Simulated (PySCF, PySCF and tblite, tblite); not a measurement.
**C₆H₅BBrCl: telling isomers apart by computed NMR**

Aim: see whether computed shieldings tell isomers of C₆H₅BBrCl apart.

Programs: PySCF 2.14.0 with density-fitted response routines of our own, and tblite 0.8.0. All values are computed, except where a source is named. Atoms count from 0 throughout.

### Step 1. The molecule as given

14 atoms, charge 0, multiplicity 1; geometry from: UFF geometry. This is the first candidate.

Bonds of the start (Å): B6–Br8 1.99, B6–Cl7 1.85, C0–C1 1.31, C0–H10 1.08, C0–H9 1.09, C1–C2 1.48, C1–H11 1.10, C2–C3 1.32, C2–H12 1.08, C3–C4 1.43, C3–H13 1.09, C4–C5 1.20, C5–B6 1.54.

### Step 2. GFN2-xTB relaxation, isomer A, conformer 1

The job: settings as JSON, then the geometry in Å.

```
{"job": {"xc": "GFN2-xTB", "basis": "xTB", "kind": "relax"}, "charge": 0, "multiplicity": 1}
C     -3.373400     0.317900    -0.202000
C     -2.355000    -0.434300     0.144700
C     -0.956000    -0.007300    -0.084000
C      0.064900    -0.761400     0.262500
C      1.415100    -0.338900     0.039000
C      2.543100     0.024300    -0.171900
B      3.987900     0.490200    -0.429300
Cl     5.400400    -0.646400    -0.074300
Br     4.331800     2.265000    -1.266200
H     -4.396900    -0.019300    -0.009800
H     -3.236500     1.279600    -0.680500
H     -2.545000    -1.397000     0.631800
H     -0.789400     0.955600    -0.554300
H     -0.091600    -1.728600     0.745400
```

Run with:

```sh
OMP_NUM_THREADS=1 python ens_run.py task.json out
```

One launch serves the whole session.

What it wrote:

```text
step      E/eV     max force
  0    -685.93330    2.700
  1    -685.98261    4.873
  2    -686.14958    1.381
  3    -686.22396    0.795
  4    -686.26929    0.789
  5    -686.28115    0.283
  6    -686.28588    0.326
  7    -686.29165    0.171
  8    -686.29420    0.128
  9    -686.29617    0.113
 10    -686.29708    0.070
 11    -686.29753    0.060
 12    -686.29794    0.049
 13    -686.29837    0.055
 14    -686.29864    0.045
 15    -686.29877    0.025
 16    -686.29877    0.025
 17    -686.29882    0.018
 18    -686.29893    0.053
 19    -686.29894    0.068
 20    -686.29898    0.024
 21    -686.29900    0.018
 22    -686.29904    0.032
 23    -686.29908    0.028
 24    -686.29913    0.025
 25    -686.29919    0.021
 26    -686.29923    0.025
 27    -686.29926    0.016
 28    -686.29929    0.015
 29    -686.29932    0.015
 30    -686.29935    0.021
 31    -686.29937    0.013
 32    -686.29938    0.009
 33    -686.29939    0.009
 34    -686.29940    0.011
 35    -686.29941    0.013
 36    -686.29942    0.013
 37    -686.29943    0.008
 38    -686.29944    0.005
 39    -686.29944    0.006
 40    -686.29945    0.008
 41    -686.29945    0.008
 42    -686.29946    0.005
 43    -686.29946    0.006
 44    -686.29947    0.006
 45    -686.29947    0.006
 46    -686.29948    0.007
 47    -686.29948    0.008
 48    -686.29949    0.008
 49    -686.29950    0.008
 50    -686.29951    0.007
 51    -686.29951    0.006
 52    -686.29951    0.006
 53    -686.29952    0.005
 54    -686.29952    0.005
 55    -686.29952    0.004
 56    -686.29953    0.005
 57    -686.29953    0.007
 58    -686.29953    0.009
 59    -686.29954    0.014
 60    -686.29956    0.016
 61    -686.29957    0.012
 62    -686.29958    0.006
 63    -686.29958    0.006
 64    -686.29959    0.007
 65    -686.29959    0.010
 66    -686.29960    0.008
 67    -686.29960    0.005
 68    -686.29961    0.004
 69    -686.29961    0.005
 70    -686.29961    0.004
 71    -686.29961    0.004
```

Hardware: 1 thread of Arm Neoverse V1, shared host.

Relaxing gained 0.366 eV and moved the atoms by 0.07 Å on average (rms).

GFN2-xTB relaxation, isomer A, conformer 2:

The job: settings as JSON, then the geometry in Å.

```
{"job": {"xc": "GFN2-xTB", "basis": "xTB", "kind": "relax"}, "charge": 0, "multiplicity": 1}
C     -3.231500     0.906600    -0.219300
C     -2.253100     0.526200     0.568100
C     -0.917400     0.168200     0.036300
C      0.063500    -0.208700     0.827000
C      1.351900    -0.558300     0.303500
C      2.428200    -0.842500    -0.158900
B      3.807300    -1.201500    -0.736500
Cl     4.119800    -1.044300    -2.538700
Br     5.220100    -1.980500     0.458100
H     -4.208600     1.161100     0.207300
H     -3.107500     0.977300    -1.292500
H     -2.428400     0.461900     1.647500
H     -0.765100     0.233100    -1.027800
H     -0.079700    -0.282600     1.903800
```

What it wrote:

```text
step      E/eV     max force
  0    -685.92563    2.468
  1    -685.99157    4.572
  2    -686.14435    1.413
  3    -686.21995    0.856
  4    -686.26542    0.724
  5    -686.27705    0.282
  6    -686.28182    0.322
  7    -686.28733    0.169
  8    -686.28989    0.120
  9    -686.29174    0.100
 10    -686.29264    0.065
 11    -686.29306    0.049
 12    -686.29345    0.049
 13    -686.29383    0.052
 14    -686.29406    0.044
 15    -686.29418    0.024
 16    -686.29418    0.024
 17    -686.29422    0.017
 18    -686.29432    0.032
 19    -686.29433    0.048
 20    -686.29435    0.027
 21    -686.29437    0.019
 22    -686.29440    0.018
 23    -686.29442    0.019
 24    -686.29445    0.018
 25    -686.29448    0.019
 26    -686.29450    0.014
 27    -686.29452    0.011
 28    -686.29454    0.013
 29    -686.29456    0.015
 30    -686.29458    0.016
 31    -686.29459    0.009
 32    -686.29460    0.009
 33    -686.29461    0.009
 34    -686.29463    0.015
 35    -686.29465    0.020
 36    -686.29468    0.019
 37    -686.29470    0.012
 38    -686.29472    0.012
 39    -686.29473    0.012
 40    -686.29475    0.014
 41    -686.29477    0.015
 42    -686.29480    0.012
 43    -686.29482    0.012
 44    -686.29485    0.013
 45    -686.29487    0.012
 46    -686.29489    0.013
 47    -686.29492    0.017
 48    -686.29495    0.016
 49    -686.29498    0.017
 50    -686.29501    0.013
 51    -686.29502    0.013
 52    -686.29503    0.011
 53    -686.29504    0.009
 54    -686.29505    0.007
 55    -686.29506    0.005
 56    -686.29506    0.006
 57    -686.29507    0.006
 58    -686.29507    0.008
 59    -686.29509    0.009
 60    -686.29510    0.007
 61    -686.29510    0.005
 62    -686.29511    0.005
 63    -686.29511    0.005
 64    -686.29511    0.006
 65    -686.29512    0.007
 66    -686.29513    0.005
 67    -686.29513    0.005
 68    -686.29513    0.005
 69    -686.29514    0.005
 70    -686.29514    0.004
```

The energy fell by 0.370 eV, and the atoms moved 0.07 Å (root mean square).

GFN2-xTB relaxation, isomer A, conformer 3:

The job: settings as JSON, then the geometry in Å.

```
{"job": {"xc": "GFN2-xTB", "basis": "xTB", "kind": "relax"}, "charge": 0, "multiplicity": 1}
C     -3.128900    -0.154100     0.671100
C     -2.383400     0.771100     0.060600
C     -0.909800     0.647600    -0.145400
C     -0.155000    -0.336600     0.305200
C      1.257800    -0.359000     0.054400
C      2.438200    -0.368700    -0.179400
B      3.950100    -0.377300    -0.466000
Cl     4.973400    -1.830100     0.036500
Br     4.785200     1.113100    -1.493600
H     -4.204300     0.022900     0.784800
H     -2.743900    -1.081100     1.053300
H     -2.867200     1.658300    -0.297700
H     -0.457000     1.448700    -0.707900
H     -0.555800    -1.155200     0.897500
```

What it wrote:

```text
step      E/eV     max force
  0    -685.85840    2.714
  1    -685.90578    4.943
  2    -686.07002    1.396
  3    -686.13945    0.778
  4    -686.18366    0.780
  5    -686.19576    0.309
  6    -686.20077    0.280
  7    -686.20570    0.244
  8    -686.20779    0.126
  9    -686.20972    0.114
 10    -686.21057    0.076
 11    -686.21099    0.060
 12    -686.21140    0.055
 13    -686.21179    0.051
 14    -686.21203    0.038
 15    -686.21203    0.038
 16    -686.21211    0.067
 17    -686.21222    0.046
 18    -686.21228    0.021
 19    -686.21232    0.017
 20    -686.21244    0.017
 21    -686.21247    0.018
 22    -686.21257    0.023
 23    -686.21264    0.029
 24    -686.21270    0.023
 25    -686.21274    0.020
 26    -686.21278    0.017
 27    -686.21282    0.017
 28    -686.21285    0.015
 29    -686.21287    0.011
 30    -686.21288    0.009
 31    -686.21288    0.007
 32    -686.21289    0.011
 33    -686.21290    0.014
 34    -686.21292    0.014
 35    -686.21292    0.008
 36    -686.21293    0.007
 37    -686.21293    0.008
 38    -686.21294    0.010
 39    -686.21295    0.009
 40    -686.21296    0.009
 41    -686.21297    0.008
 42    -686.21298    0.007
 43    -686.21299    0.008
 44    -686.21299    0.005
 45    -686.21300    0.006
 46    -686.21300    0.007
 47    -686.21301    0.010
 48    -686.21301    0.010
 49    -686.21302    0.005
 50    -686.21302    0.005
 51    -686.21302    0.005
 52    -686.21303    0.009
 53    -686.21303    0.013
 54    -686.21305    0.014
 55    -686.21306    0.010
 56    -686.21307    0.009
 57    -686.21308    0.009
 58    -686.21309    0.012
 59    -686.21310    0.010
 60    -686.21311    0.005
 61    -686.21311    0.006
 62    -686.21312    0.005
 63    -686.21312    0.005
 64    -686.21312    0.005
 65    -686.21313    0.004
```

Hardware: 1 thread of Arm Neoverse V1, shared host.

The energy fell by 0.355 eV, and the atoms moved 0.07 Å (root mean square).

### Step 3. GFN2-xTB relaxation, isomer A, conformer 4

The job: settings as JSON, then the geometry in Å.

```
{"job": {"xc": "GFN2-xTB", "basis": "xTB", "kind": "relax"}, "charge": 0, "multiplicity": 1}
C     -3.086600    -0.039800     0.880500
C     -2.478700     0.235900    -0.278200
C     -0.999400     0.178100    -0.470800
C     -0.110600    -0.036600     0.482000
C      1.293800    -0.068300     0.189900
C      2.467000    -0.086100    -0.078300
B      3.969700    -0.106300    -0.408900
Cl     4.543300     0.235700    -2.120400
Br     5.295000    -0.649500     0.997200
H     -4.179000     0.021400     0.934500
H     -2.571000    -0.325500     1.777100
H     -3.087000     0.491200    -1.122400
H     -0.662100     0.356300    -1.475300
H     -0.395000    -0.207000     1.515100
```

What it wrote:

```text
step      E/eV     max force
  0    -685.85075    2.684
  1    -685.90198    4.892
  2    -686.06390    1.390
  3    -686.13458    0.787
  4    -686.17997    0.813
  5    -686.19205    0.315
  6    -686.19730    0.298
  7    -686.20222    0.249
  8    -686.20440    0.119
  9    -686.20633    0.118
 10    -686.20716    0.079
 11    -686.20758    0.057
 12    -686.20798    0.055
 13    -686.20835    0.051
 14    -686.20859    0.037
 15    -686.20859    0.037
 16    -686.20866    0.066
 17    -686.20879    0.047
 18    -686.20884    0.023
 19    -686.20888    0.020
 20    -686.20901    0.020
 21    -686.20904    0.023
 22    -686.20912    0.024
 23    -686.20919    0.035
 24    -686.20925    0.026
 25    -686.20929    0.020
 26    -686.20932    0.016
 27    -686.20935    0.018
 28    -686.20937    0.015
 29    -686.20939    0.010
 30    -686.20939    0.008
 31    -686.20940    0.008
 32    -686.20941    0.012
 33    -686.20942    0.013
 34    -686.20943    0.010
 35    -686.20945    0.012
 36    -686.20946    0.013
 37    -686.20947    0.013
 38    -686.20948    0.018
 39    -686.20951    0.018
 40    -686.20954    0.018
 41    -686.20958    0.021
 42    -686.20963    0.019
 43    -686.20968    0.019
 44    -686.20972    0.015
 45    -686.20975    0.014
 46    -686.20977    0.011
 47    -686.20980    0.018
 48    -686.20983    0.020
 49    -686.20984    0.011
 50    -686.20985    0.005
 51    -686.20985    0.004
```

Relaxing gained 0.359 eV and moved the atoms by 0.07 Å on average (rms).

### Step 4. Shieldings, isomer A, conformer 1: PBE0/pcSseg-1

The job: settings as JSON, then the geometry in Å.

```
{"job": {"xc": "PBE0", "basis": "pcSseg-1", "kind": "nmr", "pop": true}, "charge": 0, "multiplicity": 1}
C     -3.371618     0.332782    -0.197036
C     -2.321508    -0.412343     0.145998
C     -0.962194    -0.011442    -0.087374
C      0.101170    -0.766132     0.252737
C      1.415560    -0.361143     0.019623
C      2.563071    -0.010169    -0.180871
B      3.955199     0.454777    -0.441277
Cl     5.316001    -0.537055    -0.049926
Br     4.237606     2.161990    -1.213917
H     -4.382091     0.012588    -0.011898
H     -3.249830     1.290292    -0.676170
H     -2.467790    -1.371823     0.625758
H     -0.803745     0.948303    -0.561907
H     -0.030508    -1.731098     0.727429
```

What it wrote:

```text
coarse grid: 62272 points
cycle   1  E = -3289.7074767403  dE =  1.455e-01  |g| = 7.788e-01  |ddm| = 4.250e+00
cycle   2  E = -3289.7105407737  dE = -3.064e-03  |g| = 5.213e-01  |ddm| = 8.680e-01
cycle   3  E = -3289.7503801793  dE = -3.984e-02  |g| = 1.744e-01  |ddm| = 5.277e-01
cycle   4  E = -3289.7557600865  dE = -5.380e-03  |g| = 8.979e-02  |ddm| = 1.866e-01
cycle   5  E = -3289.7577527101  dE = -1.993e-03  |g| = 2.194e-02  |ddm| = 8.451e-02
cycle   6  E = -3289.7578761572  dE = -1.234e-04  |g| = 5.542e-03  |ddm| = 2.891e-02
cycle   7  E = -3289.7578837290  dE = -7.572e-06  |g| = 2.037e-03  |ddm| = 7.780e-03
final grid: 130136 points
cycle   8  E = -3289.7579064819  dE =  2.854e-06  |g| = 3.730e-03  |ddm| = 6.385e-03
cycle   9  E = -3289.7578955729  dE =  1.091e-05  |g| = 7.120e-03  |ddm| = 1.116e-02
cycle  10  E = -3289.7579105416  dE = -1.497e-05  |g| = 5.341e-04  |ddm| = 7.522e-03
cycle  11  E = -3289.7579106154  dE = -7.388e-08  |g| = 1.125e-04  |ddm| = 5.343e-04
cycle  12  E = -3289.7579106187  dE = -3.276e-09  |g| = 1.396e-05  |ddm| = 9.828e-05
cycle  13  E = -3289.7579106188  dE = -4.638e-11  |g| = 4.953e-06  |ddm| = 1.689e-05
converged SCF energy = -3289.7579106188

GIAO shielding tensors (ppm)
atom      isotropic    diamagn.    paramagn.     s11        s22        s33       span
  0 C       51.646     253.651    -202.005    -57.125     50.731    161.332    218.457
  1 C       42.275     254.710    -212.435    -71.057     44.352    153.531    224.588
  2 C       23.607     257.546    -233.940    -91.618     22.029    140.408    232.026
  3 C       69.719     263.874    -194.155    -22.713     77.589    154.280    176.994
  4 C       60.772     254.696    -193.924    -16.686      1.464    197.538    214.224
  5 C       77.251     262.426    -185.175      1.068     14.421    216.264    215.196
  6 B       53.992     194.056    -140.064     26.925     39.326     95.725     68.800
  7 Cl     650.777    1144.792    -494.015    346.757    704.501    901.073    554.317
  8 Br    2061.813    3122.850   -1061.036   1399.279   2363.263   2422.898   1023.619
  9 H       25.797      27.126      -1.328     23.428     25.175     28.789      5.360
 10 H       25.732      31.276      -5.544     22.518     25.221     29.458      6.939
 11 H       24.908      30.794      -5.885     22.522     23.636     28.567      6.045
 12 H       24.380      35.024     -10.643     20.239     23.306     29.597      9.359
 13 H       25.676      32.120      -6.445     22.463     25.819     28.745      6.282
```

Run time: 36 s. Hardware: 1 thread of Arm Neoverse V1, shared host; peak memory 1.1 GiB.

This run: HOMO -7.08 eV, LUMO -2.80 eV; dipole 4.21 D.

### Step 5. Shieldings, isomer A, conformer 2: PBE0/pcSseg-1

The job: settings as JSON, then the geometry in Å.

```
{"job": {"xc": "PBE0", "basis": "pcSseg-1", "kind": "nmr", "pop": false}, "charge": 0, "multiplicity": 1}
C     -3.244308     0.916299    -0.199944
C     -2.222378     0.520119     0.557850
C     -0.933881     0.174224     0.025443
C      0.096712    -0.236000     0.790312
C      1.344515    -0.569920     0.263492
C      2.435238    -0.861047    -0.189955
B      3.778965    -1.226535    -0.722438
Cl     4.138825    -1.071078    -2.406808
Br     5.112305    -1.871320     0.458837
H     -4.200891     1.171130     0.221747
H     -3.153704     0.996826    -1.270820
H     -2.337546     0.445534     1.631690
H     -0.804644     0.252377    -1.046361
H     -0.009888    -0.324520     1.864790
```

What it wrote:

```text
coarse grid: 62272 points
cycle   1  E = -3289.7075210639  dE =  1.452e-01  |g| = 7.789e-01  |ddm| = 4.245e+00
cycle   2  E = -3289.7105712013  dE = -3.050e-03  |g| = 5.215e-01  |ddm| = 8.656e-01
cycle   3  E = -3289.7503802313  dE = -3.981e-02  |g| = 1.746e-01  |ddm| = 5.284e-01
cycle   4  E = -3289.7557948977  dE = -5.415e-03  |g| = 8.975e-02  |ddm| = 1.882e-01
cycle   5  E = -3289.7577871560  dE = -1.992e-03  |g| = 2.192e-02  |ddm| = 8.429e-02
cycle   6  E = -3289.7579099282  dE = -1.228e-04  |g| = 5.703e-03  |ddm| = 2.897e-02
cycle   7  E = -3289.7579180158  dE = -8.088e-06  |g| = 2.025e-03  |ddm| = 7.863e-03
final grid: 130136 points
cycle   8  E = -3289.7579170906  dE =  2.804e-06  |g| = 3.694e-03  |ddm| = 6.404e-03
cycle   9  E = -3289.7579063106  dE =  1.078e-05  |g| = 7.071e-03  |ddm| = 1.105e-02
cycle  10  E = -3289.7579210631  dE = -1.475e-05  |g| = 5.694e-04  |ddm| = 7.495e-03
cycle  11  E = -3289.7579211469  dE = -8.383e-08  |g| = 1.155e-04  |ddm| = 5.592e-04
cycle  12  E = -3289.7579211504  dE = -3.494e-09  |g| = 1.333e-05  |ddm| = 1.025e-04
cycle  13  E = -3289.7579211505  dE = -3.638e-11  |g| = 4.490e-06  |ddm| = 1.555e-05
converged SCF energy = -3289.7579211505

GIAO shielding tensors (ppm)
atom      isotropic    diamagn.    paramagn.     s11        s22        s33       span
  0 C       51.654     253.674    -202.021    -57.129     50.703    161.388    218.517
  1 C       42.296     254.754    -212.458    -71.063     44.479    153.471    224.534
  2 C       24.542     257.493    -232.951    -89.526     22.851    140.301    229.827
  3 C       69.698     264.007    -194.309    -23.038     77.906    154.224    177.262
  4 C       60.987     254.647    -193.660    -16.578      1.395    198.142    214.720
  5 C       77.256     262.166    -184.910      1.248     14.382    216.139    214.891
  6 B       53.954     194.432    -140.477     26.001     40.138     95.724     69.723
  7 Cl     649.411    1146.580    -497.170    346.166    703.851    898.215    552.050
  8 Br    2063.611    3120.868   -1057.257   1398.764   2362.080   2429.990   1031.226
  9 H       25.801      27.145      -1.344     23.390     25.181     28.831      5.441
 10 H       25.740      31.298      -5.558     22.491     25.244     29.487      6.996
 11 H       24.917      30.802      -5.885     22.471     23.635     28.645      6.174
 12 H       24.449      35.022     -10.573     20.334     23.392     29.622      9.288
 13 H       25.649      32.078      -6.429     22.422     25.492     29.033      6.611
```

Run time: 32 s. Hardware: 1 thread of Arm Neoverse V1, shared host; peak memory 1.1 GiB.

Key values: HOMO -7.08 eV, LUMO -2.80 eV; dipole 4.19 D.

### Step 6. Shieldings, isomer A, conformer 3: PBE0/pcSseg-1

The job: settings as JSON, then the geometry in Å.

```
{"job": {"xc": "PBE0", "basis": "pcSseg-1", "kind": "nmr", "pop": false}, "charge": 0, "multiplicity": 1}
C     -3.115013    -0.142305     0.668711
C     -2.339704     0.761355     0.070005
C     -0.917377     0.651337    -0.149218
C     -0.125723    -0.345578     0.293694
C      1.245024    -0.373235     0.037225
C      2.441223    -0.401063    -0.183385
B      3.903301    -0.400708    -0.474675
Cl     4.916872    -1.704302     0.037800
Br     4.663659     1.052537    -1.424104
H     -4.171433     0.020739     0.791985
H     -2.732836    -1.073214     1.051635
H     -2.789955     1.672256    -0.302864
H     -0.460109     1.451715    -0.717122
H     -0.518608    -1.170007     0.873599
```

What it wrote:

```text
coarse grid: 62272 points
cycle   1  E = -3289.7010376512  dE =  1.459e-01  |g| = 7.799e-01  |ddm| = 4.259e+00
cycle   2  E = -3289.7041228969  dE = -3.085e-03  |g| = 5.225e-01  |ddm| = 8.791e-01
cycle   3  E = -3289.7448722432  dE = -4.075e-02  |g| = 1.686e-01  |ddm| = 5.241e-01
cycle   4  E = -3289.7499384181  dE = -5.066e-03  |g| = 8.543e-02  |ddm| = 1.811e-01
cycle   5  E = -3289.7517258977  dE = -1.787e-03  |g| = 2.226e-02  |ddm| = 8.250e-02
cycle   6  E = -3289.7518554907  dE = -1.296e-04  |g| = 5.205e-03  |ddm| = 2.859e-02
cycle   7  E = -3289.7518623104  dE = -6.820e-06  |g| = 1.718e-03  |ddm| = 6.890e-03
final grid: 130136 points
cycle   8  E = -3289.7519309054  dE =  1.471e-06  |g| = 2.918e-03  |ddm| = 5.915e-03
cycle   9  E = -3289.7519258341  dE =  5.071e-06  |g| = 5.181e-03  |ddm| = 7.361e-03
cycle  10  E = -3289.7519332192  dE = -7.385e-06  |g| = 3.800e-04  |ddm| = 4.793e-03
cycle  11  E = -3289.7519332564  dE = -3.719e-08  |g| = 9.003e-05  |ddm| = 4.028e-04
cycle  12  E = -3289.7519332585  dE = -2.075e-09  |g| = 1.473e-05  |ddm| = 8.483e-05
cycle  13  E = -3289.7519332585  dE = -4.866e-11  |g| = 3.120e-06  |ddm| = 1.575e-05
converged SCF energy = -3289.7519332585

GIAO shielding tensors (ppm)
atom      isotropic    diamagn.    paramagn.     s11        s22        s33       span
  0 C       58.571     255.088    -196.517    -57.914     58.983    174.644    232.558
  1 C       47.882     253.475    -205.593    -71.137     51.408    163.375    234.513
  2 C       29.398     257.267    -227.870    -94.383     30.339    152.237    246.621
  3 C       74.070     265.781    -191.711    -26.182     80.608    167.784    193.967
  4 C       60.598     255.267    -194.669    -16.472      1.097    197.168    213.640
  5 C       76.498     262.220    -185.722      0.001     14.863    214.630    214.629
  6 B       54.047     194.161    -140.114     27.025     39.374     95.741     68.715
  7 Cl     651.417    1145.180    -493.763    348.047    705.399    900.805    552.758
  8 Br    2061.742    3122.468   -1060.726   1401.483   2361.992   2421.752   1020.268
  9 H       25.835      26.777      -0.942     23.554     25.143     28.809      5.255
 10 H       25.180      32.234      -7.053     22.592     24.053     28.896      6.303
 11 H       25.120      29.275      -4.155     23.332     24.064     27.964      4.632
 12 H       24.532      33.624      -9.092     21.398     22.905     29.294      7.896
 13 H       25.070      33.484      -8.414     21.300     25.039     28.871      7.571
```

Run time: 33 s. Hardware: 1 thread of Arm Neoverse V1, shared host; peak memory 1.1 GiB.

This run: HOMO -7.05 eV, LUMO -2.88 eV; dipole 4.21 D.

[end of part 1 of 4]
